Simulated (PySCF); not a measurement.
**C₅H₇FO₃: a tour of settings**

Which settings matter for C₅H₇FO₃ (`CO/C(F)=C/OC(C)=O`)?

The runs use PySCF 2.14.0, with density-fitted response routines of our own; the level of theory stands in each step. All values are computed, except where a source is named. Atoms are numbered from 0 throughout.

### 1 Starting geometry

16 atoms, charge 0, multiplicity 1; geometry from: GFN2-xTB.

Bonds of the start (Å): C0–O1 1.42, O1–C2 1.34, C2–F3 1.35, C2–C4 1.33, C4–O5 1.38, O5–C6 1.35, C6–C7 1.50, C6–O8 1.20, C0–H9 1.09, C0–H10 1.09, C0–H11 1.09, C4–H12 1.08, C7–H13 1.09, C7–H14 1.09, C7–H15 1.09.

### 2 Spin-spin couplings: HCTH407/6-311G**

The job: settings as JSON, then the geometry in Å.

```
{"job": {"kind": "j", "xc": "HCTH407", "basis": "6-311G**", "scf": {"aux": "def2-qzvpp-jkfit"}}, "charge": 0, "multiplicity": 1}
C     -3.254512    -1.311017     0.944631
O     -2.453854    -0.280458     0.385813
C     -1.125265    -0.449656     0.416752
F     -0.698942    -1.596831     0.978555
C     -0.271112     0.446074    -0.070704
O      1.091416     0.238507    -0.021444
C      1.889396     1.193269    -0.542103
C      3.332159     0.798161    -0.397952
O      1.480366     2.204868    -1.043061
H     -4.281463    -0.976938     0.818309
H     -3.104553    -2.257788     0.418952
H     -3.036582    -1.449385     2.006972
H     -0.609672     1.365561    -0.521452
H      3.964452     1.570265    -0.824581
H      3.568012     0.662036     0.654687
H      3.502554    -0.147724    -0.906207
```

Level: HCTH407/6-311G** indirect spin-spin coupling, non-relativistic, gas phase.

Started as:

```
$ OMP_NUM_THREADS=1 python probes_run.py task.json out
```

This one command runs all jobs of the session in turn.

The log of the run:

```text
final grid: 138872 points
cycle   1  E = -519.9841619923  dE =  1.434e+00  |g| = 1.250e+00  |ddm| = 3.363e+00
cycle   2  E = -518.8855780408  dE =  1.099e+00  |g| = 2.627e+00  |ddm| = 2.947e+00
cycle   3  E = -520.1757232512  dE = -1.290e+00  |g| = 6.467e-01  |ddm| = 2.504e+00
cycle   4  E = -520.2563249324  dE = -8.060e-02  |g| = 2.035e-01  |ddm| = 5.433e-01
cycle   5  E = -520.2621023429  dE = -5.777e-03  |g| = 8.842e-02  |ddm| = 1.575e-01
cycle   6  E = -520.2635667127  dE = -1.464e-03  |g| = 2.846e-02  |ddm| = 7.162e-02
cycle   7  E = -520.2637071851  dE = -1.405e-04  |g| = 1.310e-02  |ddm| = 2.940e-02
cycle   8  E = -520.2637480844  dE = -4.090e-05  |g| = 3.073e-03  |ddm| = 1.145e-02
cycle   9  E = -520.2637500259  dE = -1.942e-06  |g| = 9.688e-04  |ddm| = 2.794e-03
cycle  10  E = -520.2637501869  dE = -1.610e-07  |g| = 3.672e-04  |ddm| = 8.348e-04
cycle  11  E = -520.2637502046  dE = -1.773e-08  |g| = 2.028e-04  |ddm| = 3.331e-04
cycle  12  E = -520.2637502125  dE = -7.901e-09  |g| = 3.008e-05  |ddm| = 1.354e-04
cycle  13  E = -520.2637502126  dE = -9.356e-11  |g| = 2.380e-05  |ddm| = 3.071e-05
converged SCF energy = -520.2637502126

Indirect spin-spin couplings (Hz)
  i      j    bonds     total        FC       PSO       DSO        SD
  0 C    3 F    3     18.106    17.950    -0.348     0.111     0.392
  0 C    9 H    1    120.320   119.401     0.162     0.756         -
  0 C   10 H    1    119.007   118.059     0.122     0.826         -
  0 C   11 H    1    119.019   118.071     0.122     0.826         -
  0 C   12 H    4      0.319     0.389     0.255    -0.325         -
  1 O    3 F    2     31.216    17.647    14.491     0.082    -1.005
  1 O    9 H    2    -12.326   -11.623    -0.735     0.033         -
  1 O   10 H    2     -0.119     0.456    -0.679     0.104         -
  1 O   11 H    2     -0.117     0.458    -0.679     0.104         -
  1 O   12 H    3     -1.068    -1.053     0.068    -0.083         -
  2 C    3 F    1   -377.806  -368.809   -12.388     1.178     2.214
  2 C    9 H    3     10.103    10.192     0.450    -0.540         -
  2 C   10 H    3      1.370     1.479    -0.111     0.002         -
  2 C   11 H    3      1.371     1.479    -0.112     0.003         -
  2 C   12 H    2     11.260    12.210    -0.883    -0.066         -
  2 C   14 H    5      0.187     0.211     0.078    -0.102         -
  2 C   15 H    5      0.182     0.207     0.077    -0.101         -
  3 F    4 C    2      2.985    15.145   -20.263    -0.083     8.187
  3 F    5 O    3      2.473     2.631     1.253    -0.105    -1.306
  3 F    6 C    4     -0.583    -0.788    -0.348    -0.193     0.745
  3 F    7 C    5      0.428     0.471     0.054    -0.090    -0.006
  3 F    8 O    5      1.122    -0.181     1.620     0.133    -0.451
  3 F    9 H    4      2.819     3.229     1.429    -1.671    -0.167
  3 F   10 H    4      2.267     2.062    -0.510     0.818    -0.104
  3 F   11 H    4      2.286     2.076    -0.500     0.814    -0.104
  3 F   12 H    3     16.629    21.994    -3.625    -2.119     0.379
  3 F   13 H    6     -0.297    -0.130     0.630    -0.754    -0.043
  3 F   14 H    6     -0.163    -0.016    -0.020    -0.062    -0.065
  3 F   15 H    6     -0.163    -0.016    -0.029    -0.053    -0.066
  4 C    9 H    4     -0.159    -0.111     0.275    -0.324         -
  4 C   12 H    1    161.312   160.194    -0.200     1.319         -
  4 C   13 H    4      2.394     2.477     0.266    -0.350         -
  4 C   14 H    4     -0.358    -0.299     0.194    -0.254         -
  4 C   15 H    4     -0.341    -0.281     0.194    -0.254         -
  5 O    9 H    5     -0.218    -0.234    -0.122     0.137         -
  5 O   12 H    2     -0.534    -0.147    -0.497     0.110         -
  5 O   13 H    3     -8.073    -8.204    -0.117     0.247         -
  5 O   14 H    3      0.719     0.660     0.131    -0.072         -
  5 O   15 H    3      0.686     0.627     0.133    -0.074         -
  6 C   12 H    3      3.725     4.151    -0.556     0.131         -
  6 C   13 H    2     -6.281    -6.043    -0.319     0.080         -
  6 C   14 H    2     -9.117    -9.169    -0.067     0.119         -
  6 C   15 H    2     -9.113    -9.163    -0.069     0.119         -
  7 C   12 H    4     -0.536    -0.455     0.252    -0.334         -
  7 C   13 H    1    111.777   110.079     0.993     0.704         -
  7 C   14 H    1    103.664   101.779     1.154     0.731         -
  7 C   15 H    1    103.689   101.806     1.152     0.731         -
  8 O   12 H    4      0.415     0.155     0.514    -0.254         -
  8 O   13 H    3     -0.221    -0.671     0.424     0.025         -
  8 O   14 H    3     -0.487    -0.725    -0.026     0.264         -
  8 O   15 H    3     -0.505    -0.746    -0.025     0.265         -
  9 H   10 H    2    -11.417   -11.133     2.259    -2.543         -
  9 H   11 H    2    -11.424   -11.140     2.260    -2.544         -
 10 H   11 H    2     -9.871    -9.685     2.080    -2.266         -
 10 H   12 H    5     -0.595    -0.376     0.934    -1.153         -
 11 H   12 H    5     -0.595    -0.377     0.930    -1.148         -
 12 H   13 H    5     -0.325    -0.118     0.950    -1.157         -
 13 H   14 H    2    -12.260   -12.087     2.500    -2.673         -
 13 H   15 H    2    -12.208   -12.034     2.502    -2.676         -
 14 H   15 H    2    -16.394   -16.305     2.344    -2.434         -
```

Run time: 60 s. Hardware: 1 thread of Arm Neoverse N1, shared host; peak memory 0.71 GiB.

This basis has no tight s functions, so the Fermi-contact terms are rough.

Beyond four bonds or across contacts, the largest of 1 Hz or more: F3–O8 1.1 Hz.

Couplings of 1 Hz or more over one to four bonds, nine at most for each number, with means over like pairs (isotopes 13C, 19F, 1H, 17O):

```tsv
pair	bonds	J (Hz)	Fermi contact (Hz)	dihedral (°)
C2–F3	1	-377.8	-368.8	–
C4–H12	1	161.3	160.2	–
C0–H9	1	119.4	118.5	–
C7–H13	1	106.4	104.6	–
O1–F3	2	31.2	17.6	–
H13–H14	2	-13.6	-13.5	–
C2–H12	2	11.3	12.2	–
H9–H10	2	-10.9	-10.7	–
C6–H13	2	-8.2	-8.1	–
O1–H9	2	-4.2	-3.6	–
F3–C4	2	3.0	15.1	–
C0–F3	3	18.1	17.9	0
F3–H12	3	16.6	22.0	180
C2–H9	3	4.3	4.4	–
C6–H12	3	3.7	4.2	0
F3–O5	3	2.5	2.6	0
O5–H13	3	-2.2	-2.3	–
O1–H12	3	-1.1	-1.1	0
F3–H9	4	2.5	2.5	–
```

Means hide unlike values in this fixed geometry: O1–H9 from -12.3 to -0.1 Hz; C2–H9 from 1.4 to 10.1 Hz; O5–H13 from -8.1 to 0.7 Hz. They hold only if the pairs exchange fast.

The spin-dipole term was solved for some atoms only; pairs without it lack that part.

The response was solved for the nuclei of F, H alone, so couplings that need other nuclei can be missing.

Quadrupole couplings from the field gradients of the same density:

```tsv
atom	isotope	eQq/h (MHz)	η
O1	17O	-11.6	0.76
O5	17O	-10.2	0.23
O8	17O	9.085	0.11
```

### 3 J couplings: PBE/pcseg-1

The job, as its differences from that of step 2:

```diff
@@ -1,2 +1,2 @@
-{"job": {"kind": "j", "xc": "HCTH407", "basis": "6-311G**", "scf": {"aux": "def2-qzvpp-jkfit"}}, "charge": 0, "multiplicity": 1}
+{"job": {"kind": "j", "xc": "PBE", "basis": "pcseg-1", "scf": {"conv": 1e-11}}, "charge": 0, "multiplicity": 1}
 C     -3.254512    -1.311017     0.944631
```

With the program's defaults for keys left out, this is: PBE/pcseg-1 indirect spin-spin coupling, non-relativistic, gas phase.

The log of the run:

```text
final grid: 138872 points
cycle   1  E = -519.3434901930  dE =  1.411e+00  |g| = 1.046e+00  |ddm| = 4.186e+00
cycle   2  E = -518.3927816834  dE =  9.507e-01  |g| = 2.374e+00  |ddm| = 2.900e+00
cycle   3  E = -519.4918507553  dE = -1.099e+00  |g| = 5.547e-01  |ddm| = 2.428e+00
cycle   4  E = -519.5520739222  dE = -6.022e-02  |g| = 1.647e-01  |ddm| = 5.822e-01
cycle   5  E = -519.5559572827  dE = -3.883e-03  |g| = 7.518e-02  |ddm| = 1.719e-01
cycle   6  E = -519.5570474305  dE = -1.090e-03  |g| = 2.604e-02  |ddm| = 8.419e-02
cycle   7  E = -519.5571762169  dE = -1.288e-04  |g| = 1.088e-02  |ddm| = 3.539e-02
cycle   8  E = -519.5572053528  dE = -2.914e-05  |g| = 2.400e-03  |ddm| = 1.274e-02
cycle   9  E = -519.5572065284  dE = -1.176e-06  |g| = 7.643e-04  |ddm| = 2.716e-03
cycle  10  E = -519.5572066331  dE = -1.048e-07  |g| = 2.987e-04  |ddm| = 8.371e-04
cycle  11  E = -519.5572066426  dE = -9.504e-09  |g| = 1.974e-04  |ddm| = 3.496e-04
cycle  12  E = -519.5572066503  dE = -7.663e-09  |g| = 3.147e-05  |ddm| = 1.522e-04
cycle  13  E = -519.5572066504  dE = -9.152e-11  |g| = 2.552e-05  |ddm| = 3.792e-05
cycle  14  E = -519.5572066505  dE = -1.205e-10  |g| = 2.112e-06  |ddm| = 2.012e-05
cycle  15  E = -519.5572066505  dE = -9.095e-13  |g| = 2.948e-06  |ddm| = 4.561e-06
converged SCF energy = -519.5572066505

Indirect spin-spin couplings (Hz)
  i      j    bonds     total        FC       PSO       DSO        SD
  0 C    3 F    3     17.646    17.570    -0.446     0.118     0.404
  0 C    9 H    1    144.463   143.787    -0.071     0.747         -
  0 C   10 H    1    145.956   145.195    -0.055     0.817         -
  0 C   11 H    1    145.906   145.144    -0.055     0.817         -
  0 C   12 H    4      0.173     0.294     0.201    -0.322         -
  1 O    3 F    2     17.738     5.229    13.467     0.070    -1.028
  1 O    9 H    2    -14.168   -13.454    -0.746     0.033         -
  1 O   10 H    2     -1.880    -1.275    -0.703     0.098         -
  1 O   11 H    2     -1.880    -1.274    -0.704     0.098         -
  1 O   12 H    3     -0.234    -0.229     0.075    -0.081         -
  2 C    3 F    1   -292.907  -285.449   -10.993     1.231     2.304
  2 C    9 H    3      8.826     9.070     0.292    -0.536         -
  2 C   10 H    3      0.757     0.911    -0.161     0.006         -
  2 C   11 H    3      0.757     0.910    -0.161     0.008         -
  2 C   12 H    2     11.051    12.040    -0.914    -0.075         -
  2 C   14 H    5      0.300     0.332     0.071    -0.103         -
  2 C   15 H    5      0.294     0.326     0.070    -0.102         -
  3 F    4 C    2     11.449    23.918   -20.113    -0.072     7.715
  3 F    5 O    3      3.101     3.089     1.324    -0.107    -1.206
  3 F    6 C    4     -0.808    -0.702    -0.619    -0.189     0.701
  3 F    7 C    5      0.413     0.480     0.038    -0.089    -0.017
  3 F    8 O    5      0.348    -1.177     1.779     0.131    -0.385
  3 F    9 H    4      2.591     3.248     1.152    -1.658    -0.152
  3 F   10 H    4      1.170     0.924    -0.423     0.822    -0.154
  3 F   11 H    4      1.190     0.940    -0.413     0.819    -0.155
  3 F   12 H    3     14.504    19.684    -3.807    -2.089     0.715
  3 F   13 H    6     -0.475    -0.154     0.481    -0.750    -0.052
  4 C    9 H    4     -0.238    -0.147     0.234    -0.324         -
  4 C   10 H    4      0.483     0.592     0.168    -0.277         -
  4 C   11 H    4      0.482     0.591     0.167    -0.276         -
  4 C   12 H    1    180.035   179.098    -0.373     1.310         -
  4 C   13 H    4      2.428     2.590     0.186    -0.347         -
  4 C   14 H    4     -0.352    -0.236     0.135    -0.251         -
  4 C   15 H    4     -0.338    -0.222     0.134    -0.251         -
  5 O    9 H    5     -0.174    -0.214    -0.097     0.137         -
  5 O   12 H    2     -1.324    -0.936    -0.492     0.104         -
  5 O   13 H    3     -8.537    -8.712    -0.072     0.247         -
  5 O   14 H    3      0.264     0.211     0.123    -0.070         -
  5 O   15 H    3      0.253     0.200     0.125    -0.072         -
  6 C   12 H    3      3.417     3.800    -0.512     0.129         -
  6 C   13 H    2     -2.067    -1.843    -0.304     0.080         -
  6 C   14 H    2     -4.798    -4.860    -0.061     0.123         -
  6 C   15 H    2     -4.798    -4.857    -0.063     0.122         -
  7 C   12 H    4     -0.358    -0.243     0.217    -0.332         -
  7 C   13 H    1    142.349   140.929     0.723     0.698         -
  7 C   14 H    1    134.158   132.573     0.860     0.725         -
  7 C   15 H    1    134.205   132.622     0.858     0.725         -
  8 O   12 H    4      0.538     0.344     0.449    -0.254         -
  8 O   13 H    3     -0.189    -0.638     0.425     0.023         -
  8 O   14 H    3     -1.409    -1.709     0.039     0.261         -
  8 O   15 H    3     -1.419    -1.722     0.041     0.262         -
  9 H   10 H    2     -8.766    -8.141     1.915    -2.540         -
  9 H   11 H    2     -8.759    -8.133     1.915    -2.541         -
  9 H   12 H    5     -0.179     0.088     0.540    -0.807         -
  9 H   13 H    8     -0.206     0.004     0.411    -0.621         -
  9 H   14 H    8     -0.201    -0.006     0.368    -0.563         -
  9 H   15 H    8     -0.201    -0.006     0.368    -0.563         -
 10 H   11 H    2     -6.899    -6.413     1.775    -2.261         -
 10 H   12 H    5     -0.774    -0.367     0.744    -1.150         -
 10 H   13 H    8     -0.209    -0.007     0.384    -0.585         -
 11 H   12 H    5     -0.774    -0.369     0.740    -1.146         -
 11 H   13 H    8     -0.209    -0.007     0.384    -0.586         -
 12 H   13 H    5     -0.487    -0.098     0.766    -1.155         -
 12 H   14 H    5     -0.362     0.047     0.798    -1.207         -
 12 H   15 H    5     -0.365     0.046     0.804    -1.216         -
 13 H   14 H    2    -10.137    -9.593     2.123    -2.667         -
 13 H   15 H    2    -10.082    -9.536     2.124    -2.670         -
 14 H   15 H    2    -13.914   -13.528     2.041    -2.427         -
```

Wall time 49 s (1 thread of Arm Neoverse N1, shared host); peak memory 0.54 GiB.

The basis is not made for couplings: without tight functions at the nuclei these values are rough.

Key values: J(C2,F3) -292.9 Hz, J(C4,H12) 180.0 Hz, J(C0,H9) 145.4 Hz (means over like pairs).

### 4 Nuclear shieldings: LDA/pcSseg-1

The job, as its differences from that of step 3:

```diff
@@ -1,2 +1,2 @@
-{"job": {"kind": "j", "xc": "PBE", "basis": "pcseg-1", "scf": {"conv": 1e-11}}, "charge": 0, "multiplicity": 1}
+{"job": {"kind": "nmr", "xc": "LDA", "basis": "pcSseg-1", "pop": true}, "charge": 0, "multiplicity": 1}
 C     -3.254512    -1.311017     0.944631
```

Method: GIAO LDA/pcSseg-1 NMR shielding, non-relativistic, gas phase.

The log of the run:

```text
coarse grid: 14120 points
cycle   1  E = -515.8328619410  dE =  1.399e+00  |g| = 1.150e+00  |ddm| = 3.694e+00
cycle   2  E = -514.7883798818  dE =  1.044e+00  |g| = 2.540e+00  |ddm| = 2.773e+00
cycle   3  E = -515.9931960156  dE = -1.205e+00  |g| = 6.325e-01  |ddm| = 2.349e+00
cycle   4  E = -516.0686058319  dE = -7.541e-02  |g| = 1.896e-01  |ddm| = 5.538e-01
cycle   5  E = -516.0731713139  dE = -4.565e-03  |g| = 9.129e-02  |ddm| = 1.611e-01
cycle   6  E = -516.0746831790  dE = -1.512e-03  |g| = 2.922e-02  |ddm| = 8.053e-02
cycle   7  E = -516.0748282177  dE = -1.450e-04  |g| = 1.349e-02  |ddm| = 3.337e-02
cycle   8  E = -516.0748711837  dE = -4.297e-05  |g| = 3.117e-03  |ddm| = 1.308e-02
cycle   9  E = -516.0748731589  dE = -1.975e-06  |g| = 9.139e-04  |ddm| = 2.995e-03
final grid: 138872 points
cycle  10  E = -516.1809913599  dE = -5.501e-05  |g| = 5.870e-03  |ddm| = 2.864e-02
cycle  11  E = -516.1809799570  dE =  1.140e-05  |g| = 9.613e-03  |ddm| = 1.003e-02
cycle  12  E = -516.1809985125  dE = -1.856e-05  |g| = 1.369e-03  |ddm| = 6.447e-03
cycle  13  E = -516.1809987791  dE = -2.666e-07  |g| = 4.762e-04  |ddm| = 1.077e-03
cycle  14  E = -516.1809988036  dE = -2.449e-08  |g| = 3.189e-04  |ddm| = 5.007e-04
cycle  15  E = -516.1809988219  dE = -1.831e-08  |g| = 5.880e-05  |ddm| = 2.259e-04
cycle  16  E = -516.1809988225  dE = -6.029e-10  |g| = 1.647e-05  |ddm| = 4.980e-05
converged SCF energy = -516.1809988225

GIAO shielding tensors (ppm)
atom      isotropic    diamagn.    paramagn.     s11        s22        s33       span
  0 C      127.273     242.903    -115.630     95.434    105.658    180.728     85.293
  1 O      243.867     398.039    -154.172    173.579    237.960    320.062    146.483
  2 C       12.692     257.391    -244.699    -44.705     35.840     46.942     91.647
  3 F      264.299     477.641    -213.341    220.436    245.409    327.053    106.617
  4 C       74.713     253.364    -178.651     12.886     87.623    123.631    110.745
  5 O      100.095     401.725    -301.630    -84.355    162.907    221.733    306.089
  6 C       12.658     247.766    -235.108    -87.539     62.290     63.223    150.763
  7 C      161.258     249.455     -88.197    137.429    152.470    193.875     56.447
  8 O     -110.186     403.731    -513.917   -400.370   -209.945    279.758    680.128
  9 H       27.252      26.264       0.988     23.564     25.339     32.853      9.289
 10 H       27.203      27.767      -0.564     23.450     24.986     33.173      9.723
 11 H       27.207      27.466      -0.259     23.458     24.983     33.179      9.721
 12 H       23.939      33.804      -9.866     20.274     22.156     29.386      9.112
 13 H       29.478      25.268       4.209     25.299     27.917     35.216      9.918
 14 H       28.985      28.114       0.871     25.158     28.309     33.487      8.329
 15 H       28.989      28.481       0.509     25.141     28.340     33.487      8.346
```

Run time: 47 s. Hardware: 1 thread of Arm Neoverse N1, shared host; peak memory 0.68 GiB.

Shifts follow as δ = σ(reference) − σ, with reference shieldings (ppm) from runs at the same level and on the same kind of geometry: ¹H TMS 31.27, ¹³C TMS 183.3, ¹⁹F CFCl3 132.3, ¹⁷O H2O 344.3. The references are single molecules in the gas phase, so shifts against H2O, NH3, PH3, H3PO4 or CFCl3 are not on the usual liquid scales and can be off by tens of ppm. Atoms listed in one row are averaged.

```tsv
atoms	environment	σ (ppm)	δ (ppm)
C6	ester carbonyl carbon	12.7	170.7
C2	alkene carbon bearing oxygen bonded to F	12.7	170.6
C4	alkene carbon bearing oxygen	74.7	108.6
C0	methyl carbon bonded to O	127.3	56.0
C7	methyl carbon α to a carbonyl	161.3	22.1
H12	hydrogen on an alkene carbon bearing oxygen	23.94	7.34
H9, H10, H11	hydrogen on a methyl carbon bonded to O	27.22	4.05
H13, H14, H15	hydrogen on a methyl carbon α to a carbonyl	29.15	2.12
O8	ester carbonyl oxygen	-110.2	454.5
O5	ester alkoxy oxygen	100.1	244.2
O1	ether oxygen	243.9	100.4
F3	vinylic fluorine	264.3	-132.0
```

The run also stored atomic charges by several schemes (e):

```tsv
atoms	Mulliken	IAO	Hirshfeld	ESP fit
C0	-0.11	-0.26	-0.05	-0.21
O1	-0.42	-0.29	-0.09	-0.31
C2	0.39	0.39	0.12	0.54
F3	-0.23	-0.24	-0.06	-0.16
C4	0.04	-0.12	-0.06	-0.41
O5	-0.38	-0.27	-0.08	-0.28
C6	0.26	0.47	0.19	0.90
C7	-0.28	-0.51	-0.13	-0.82
O8	-0.34	-0.42	-0.24	-0.54
```

Mayer bond orders: C0–O1 0.89, O1–C2 1.09, C2–F3 1.02, C2–C4 1.69, C4–O5 0.94, O5–C6 1.07, C6–C7 1.03, C6–O8 2.00.

(Part 1 of 2 ends here.)
